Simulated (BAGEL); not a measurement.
# A workflow on C3H7B (SMILES C=CBC)

We compute the energy (HF/6-31G*), then a single-point energy (NEVPT2(2,2)/6-31G*), then a single-point energy (CASPT2(2,2)/6-31G*) of C3H7B. 

The results are computed with BAGEL 1.2.2.

2 further runs of the same task are left out: 2 set aside as unsound or not needed.

### 1 The molecule

The species is C3H7B (11 atoms), meant as a singlet with charge 0. SMILES: `C=CBC`. The C1–H6 distance was set to 2.499 Å, away from the relaxed value. At this shape a bond of the SMILES string is far longer than usual.

Bond lengths: C1–C2 1.337 Å, C2–B3 1.544 Å, B3–C4 1.560 Å, C1–H5 1.087 Å, C2–H7 1.091 Å, B3–H8 1.203 Å, C4–H9 1.098 Å, C4–H10 1.090 Å, C4–H11 1.098 Å. Some angles: C1–C2–B3 121.1°, C2–B3–C4 121.9°, C1–C2–H7 117.6°, B3–C2–H7 121.2°, C2–C1–H5 123.0°, C2–B3–H8 116.7°, C4–B3–H8 121.5°, B3–C4–H9 109.7°, B3–C4–H10 115.5°, B3–C4–H11 109.7°.

### 2 The energy at HF/6-31G(d) (density fitting with svp-jkfit, spherical functions) (run 1)

job.json

```json
{ "bagel": [

{
  "title": "molecule",
  "basis": "6-31gs.json",
  "df_basis": "svp-jkfit",
  "angstrom": "true",
  "geometry": [
    { "atom": "C", "xyz": [      -2.247234,      -0.507898,      -0.023391 ] },
    { "atom": "C", "xyz": [      -1.378834,      -1.029398,      -0.895891 ] },
    { "atom": "B", "xyz": [       0.120766,      -0.665098,      -0.844891 ] },
    { "atom": "C", "xyz": [       1.150966,      -1.273598,      -1.846491 ] },
    { "atom": "H", "xyz": [      -3.307734,      -0.746298,      -0.028691 ] },
    { "atom": "H", "xyz": [      -1.475800,       1.092700,       1.734300 ] },
    { "atom": "H", "xyz": [      -1.767134,      -1.723498,      -1.641991 ] },
    { "atom": "H", "xyz": [       0.458466,       0.112902,       0.008309 ] },
    { "atom": "H", "xyz": [       0.843866,      -1.048998,      -2.876391 ] },
    { "atom": "H", "xyz": [       2.182066,      -0.945398,      -1.715691 ] },
    { "atom": "H", "xyz": [       1.125666,      -2.369498,      -1.783691 ] }
  ]
},

{
  "title": "hf"
},

{
  "title": "print",
  "file": "orbitals.molden",
  "orbitals": "true"
}

]}
```

The basis set 6-31G* is read from a file made from the Basis Set Exchange's data (not shown).

Launch:

```console
BAGEL_NUM_THREADS=1 BAGEL job.json > job.out
```

What it wrote:

```text
* using 1 threads per process

  ===============================================================
  ===============================================================

  *** Geometry ***

  { "atom" : "C", "xyz" : [     -4.246657,     -0.959788,     -0.044203 ] },
  { "atom" : "C", "xyz" : [     -2.605619,     -1.945280,     -1.692989 ] },
  { "atom" : "B", "xyz" : [      0.228215,     -1.256853,     -1.596613 ] },
  { "atom" : "C", "xyz" : [      2.175011,     -2.406751,     -3.489362 ] },
  { "atom" : "H", "xyz" : [     -6.250711,     -1.410299,     -0.054218 ] },
  { "atom" : "H", "xyz" : [     -2.788858,      2.064904,      3.277352 ] },
  { "atom" : "H", "xyz" : [     -3.339399,     -3.256939,     -3.102913 ] },
  { "atom" : "H", "xyz" : [      0.866375,      0.213354,      0.015702 ] },
  { "atom" : "H", "xyz" : [      1.594676,     -1.982319,     -5.435591 ] },
  { "atom" : "H", "xyz" : [      4.123507,     -1.786543,     -3.242186 ] },
  { "atom" : "H", "xyz" : [      2.127200,     -4.477702,     -3.370687 ] },

  Number of auxiliary basis functions:      426

  Since a DF basis is specified, we compute 2- and 3-index integrals:
    o Being stored without compression. Storage requirement is 0.017 GB

  Number of basis functions:       70
  Number of electrons      :       30

    * METHOD: MOLECULE                             0.13

  *** RHF ***

  === Nuclear Repulsion ===
    95.9326224900

      * DIIS with orbital gradients will be used.

  === RHF iteration (6-31gs.json) ===
      0       -141.96017768          0.01725760           0.02
      1       -142.07481363          0.00768848           0.02
      2       -142.09869530          0.00228686           0.02
      3       -142.10177497          0.00109932           0.02
      4       -142.10233203          0.00036093           0.03
      5       -142.10247299          0.00015855           0.02
      6       -142.10250167          0.00007957           0.02
      7       -142.10250777          0.00002016           0.03
      8       -142.10250815          0.00000750           0.03
      9       -142.10250817          0.00000400           0.03
     10       -142.10250818          0.00000179           0.03
     11       -142.10250818          0.00000043           0.03
     12       -142.10250818          0.00000020           0.02
     13       -142.10250818          0.00000009           0.02
     14       -142.10250818          0.00000003           0.03
     15       -142.10250818          0.00000001           0.03
     16       -142.10250818          0.00000001           0.03
    * SCF iteration converged.

    * Permanent dipole moment:
           (    0.354406,     0.605544,     0.643850) a.u.

    * METHOD: HF                                   0.51

    * METHOD: PRINT                                0.01

  ===============================================================
```

Run time: 1 s. Hardware: 1 thread of Intel Xeon 6975P-C (Granite Rapids), shared host; peak memory 0.14 GiB.

### 3 The energy at NEVPT2(2,2)/6-31G(d) (density fitting with svp-jkfit, spherical functions) (run 2)

job.json

```json
{ "bagel" : [

{
  "title" : "molecule",
  "basis" : "6-31gs.json",
  "df_basis" : "svp-jkfit",
  "angstrom" : true,
  "geometry" : [
    { "atom" : "C", "xyz" : [      -2.247234,      -0.507898,      -0.023391 ] },
    { "atom" : "C", "xyz" : [      -1.378834,      -1.029398,      -0.895891 ] },
    { "atom" : "B", "xyz" : [       0.120766,      -0.665098,      -0.844891 ] },
    { "atom" : "C", "xyz" : [       1.150966,      -1.273598,      -1.846491 ] },
    { "atom" : "H", "xyz" : [      -3.307734,      -0.746298,      -0.028691 ] },
    { "atom" : "H", "xyz" : [      -1.475800,       1.092700,       1.734300 ] },
    { "atom" : "H", "xyz" : [      -1.767134,      -1.723498,      -1.641991 ] },
    { "atom" : "H", "xyz" : [       0.458466,       0.112902,       0.008309 ] },
    { "atom" : "H", "xyz" : [       0.843866,      -1.048998,      -2.876391 ] },
    { "atom" : "H", "xyz" : [       2.182066,      -0.945398,      -1.715691 ] },
    { "atom" : "H", "xyz" : [       1.125666,      -2.369498,      -1.783691 ] }
  ]
},

{ "title" : "hf", "charge" : 0 },

{ "title" : "casscf", "nstate" : 1, "nact" : 2, "nclosed" : 14, "charge" : 0, "active" : [15, 16], "maxiter" : 200, "natocc" : true },

{
  "title" : "nevpt2",
  "nstate" : 1,
  "nact" : 2,
  "nclosed" : 14,
  "charge" : 0,
  "active" : [15, 16],
  "maxiter" : 200,
  "natocc" : true,
  "ncore" : 4
},

{ "title" : "print", "file" : "orbitals.molden", "orbitals" : true }

]}
```

The basis set 6-31G* is read from a file made from the Basis Set Exchange's data (not shown).

Launch:

```console
BAGEL_NUM_THREADS=1 BAGEL job.json > job.out
```

What it wrote:

```text
* using 1 threads per process

  ===============================================================
  ===============================================================

  *** Geometry ***

  { "atom" : "C", "xyz" : [     -4.246657,     -0.959788,     -0.044203 ] },
  { "atom" : "C", "xyz" : [     -2.605619,     -1.945280,     -1.692989 ] },
  { "atom" : "B", "xyz" : [      0.228215,     -1.256853,     -1.596613 ] },
[... 7 lines of this table left out ...]
  { "atom" : "H", "xyz" : [      2.127200,     -4.477702,     -3.370687 ] },

  Number of auxiliary basis functions:      426

  Since a DF basis is specified, we compute 2- and 3-index integrals:
    o Being stored without compression. Storage requirement is 0.017 GB

  Number of basis functions:       70
  Number of electrons      :       30

    * METHOD: MOLECULE                             0.13

  *** RHF ***

  === Nuclear Repulsion ===
    95.9326224900

      * DIIS with orbital gradients will be used.

  === RHF iteration (6-31gs.json) ===
      0       -141.96017768          0.01725760           0.03
      1       -142.07481363          0.00768848           0.03
      2       -142.09869530          0.00228686           0.02
[... 13 lines of this table left out ...]
     16       -142.10250818          0.00000001           0.04
    * SCF iteration converged.

    * Permanent dipole moment:
           (    0.354406,     0.605544,     0.643850) a.u.

    * METHOD: HF                                   0.60

  ---------------------------
      CASSCF calculation
  ---------------------------

    ==== Active orbitals : =====
         Orbital 15
         Orbital 16
    ============================

    * nstate   :      1
    * nclosed  :     14
    * nact     :      2
    * nvirt    :     54
  === CASSCF iteration (6-31gs.json) ===

    * Using the second-order algorithm

      0  0      -142.17641381     7.28e-03      0.01

      1  0      -142.19837551     1.08e-03      0.16
[... 15 lines of this table left out ...]
      9  0      -142.19871103     3.71e-09      0.14

    * Second-order optimization converged. *

     guess   0:   closed 1.                   open ..

  === FCI iteration ===

      0  0      -142.09155136     9.49e-02      0.00
      1  0      -142.19789827     9.04e-03      0.00
      2  0 *    -142.19871103     7.81e-16      0.00

     * ci vector, state   0, <S^2> = 0.0000
       2.     0.8705068258
       .2    -0.4921563433

    * METHOD: CASSCF                               1.51

    * freezing 4 orbitals

  === DF-NEVPT2 calculation ===

    * 3-index integral transformation done
    * assembly done

      NEVPT2 correlation energy:   -0.4290606145      0.09

          (+0)     -0.3851431885
          (+0)'    -0.0081147620
          (+1)     -0.0102881398
          (+1)'    -0.0000000000
          (+2)     -0.0001600621
          (-1)     -0.0249634804
          (-1)'     0.0000000000
          (-2)     -0.0003909817

      NEVPT2 total energy:       -142.6277716464

    * METHOD: NEVPT2                               0.15

    * METHOD: PRINT                                0.01

  ===============================================================
```

Wall time 2.8 s (1 thread of Intel Xeon 6975P-C (Granite Rapids), shared host); peak memory 0.14 GiB.

### 4 The energy at CASPT2(2,2)/6-31G(d) (density fitting with svp-jkfit, spherical functions) (run 3)

caspt2.json

```json
{ "bagel": [

{
  "title": "molecule",
  "basis": "6-31gs.json",
  "df_basis": "svp-jkfit",
  "angstrom": "true",
  "geometry": [
    { "atom": "C", "xyz": [   -2.247234,   -0.507898,   -0.023391 ] },
    { "atom": "C", "xyz": [   -1.378834,   -1.029398,   -0.895891 ] },
    { "atom": "B", "xyz": [    0.120766,   -0.665098,   -0.844891 ] },
    { "atom": "C", "xyz": [    1.150966,   -1.273598,   -1.846491 ] },
    { "atom": "H", "xyz": [   -3.307734,   -0.746298,   -0.028691 ] },
    { "atom": "H", "xyz": [   -1.475800,    1.092700,    1.734300 ] },
    { "atom": "H", "xyz": [   -1.767134,   -1.723498,   -1.641991 ] },
    { "atom": "H", "xyz": [    0.458466,    0.112902,    0.008309 ] },
    { "atom": "H", "xyz": [    0.843866,   -1.048998,   -2.876391 ] },
    { "atom": "H", "xyz": [    2.182066,   -0.945398,   -1.715691 ] },
    { "atom": "H", "xyz": [    1.125666,   -2.369498,   -1.783691 ] }
  ]
},
{ "title": "hf" },
{ "title": "casscf", "nstate": 1, "nact": 2, "nclosed": 14, "active": [15, 16], "maxiter": 200, "natocc": "true" },
{ "title": "print", "file": "orbitals.molden", "orbitals": "true" },
{ "title": "smith", "method": "caspt2", "ms": "true", "xms": "true", "sssr": "true", "shift": 0.2, "shift_imag": "true", "ncore": 4 }

]}
```

The basis set 6-31G* is read from a file made from the Basis Set Exchange's data (not shown).

Launch:

```console
BAGEL_NUM_THREADS=1 BAGEL caspt2.json > caspt2.out
```

What it wrote:

```text
* using 1 threads per process

  ===============================================================
  ===============================================================

  *** Geometry ***

  { "atom" : "C", "xyz" : [     -4.246657,     -0.959788,     -0.044203 ] },
  { "atom" : "C", "xyz" : [     -2.605619,     -1.945280,     -1.692989 ] },
  { "atom" : "B", "xyz" : [      0.228215,     -1.256853,     -1.596613 ] },
[... 7 lines of this table left out ...]
  { "atom" : "H", "xyz" : [      2.127200,     -4.477702,     -3.370687 ] },

  Number of auxiliary basis functions:      426

  Since a DF basis is specified, we compute 2- and 3-index integrals:
    o Being stored without compression. Storage requirement is 0.017 GB

  Number of basis functions:       70
  Number of electrons      :       30

    * METHOD: MOLECULE                             0.19

  *** RHF ***

  === Nuclear Repulsion ===
    95.9326224900

      * DIIS with orbital gradients will be used.

[... 6 lines left out ...]
    * SCF iteration converged.
[... 1 line left out ...]
    * Permanent dipole moment:
[... 27 lines left out ...]
    * Second-order optimization converged. *
[... 9 lines left out ...]
     * ci vector, state   0, <S^2> = 0.0000
[... 16 lines left out ...]
    * Zeroth order energy : state  0       -0.4368936027

    * CASPT2 iteration is performed using orthogonal basis

      -------------------------------------------  CASPT2 iteration  ---------------------------------------------------
       #      aibj      arbs      arbi      airj      risj      airs      arst      rist         Etot      error   time
      ------------------------------------------------------------------------------------------------------------------

       0  -0.38302  -0.00052  -0.02714  -0.01163  -0.00027  -0.00843  -0.00000  -0.00000   -0.4310233  0.0006220   0.07
       1  -0.38305  -0.00052  -0.02717  -0.01167  -0.00028  -0.00852  -0.00000  -0.00000   -0.4312048  0.0000688   0.05
       2  -0.38305  -0.00052  -0.02717  -0.01167  -0.00028  -0.00852  -0.00000  -0.00000   -0.4312073  0.0000080   0.06
       3  -0.38305  -0.00052  -0.02717  -0.01167  -0.00028  -0.00852  -0.00000  -0.00000   -0.4312073  0.0000010   0.06
       4  -0.38305  -0.00052  -0.02717  -0.01167  -0.00028  -0.00852   0.00000  -0.00000   -0.4312073  0.0000001   0.06

      ------------------------------------------------------------------------------------------------------------------

    * CASPT2 energy : state  0     -142.6329431934
        w/o shift correction       -142.6299183232
        reference weight              0.8604070384

    * METHOD: SMITH                                0.46

  ===============================================================
```

Wall time 3.6 s (1 thread of Intel Xeon 6975P-C (Granite Rapids), shared host); peak memory 0.14 GiB.

### 5 Summary of results

| quantity | value |
| --- | --- |
| run 1, HF/6-31G*: total energy | -142.10251 Eh |
| run 1, HF/6-31G*: dipole moment | 2.42 D |
| run 1, HF/6-31G*: HOMO energy | -8.82 eV |
| run 1, HF/6-31G*: LUMO energy | 0.14 eV |
| run 1, HF/6-31G*: HOMO–LUMO gap | 8.96 eV |
| run 2, NEVPT2(2,2)/6-31G*: total energy | -142.62777 Eh |
| run 3, CASPT2(2,2)/6-31G*: total energy | -142.63294 Eh |

What this shows: One bond (run 1, HF/6-31G*) is far stretched, which a spin-restricted single reference describes badly; a broken-symmetry solution may lie lower.
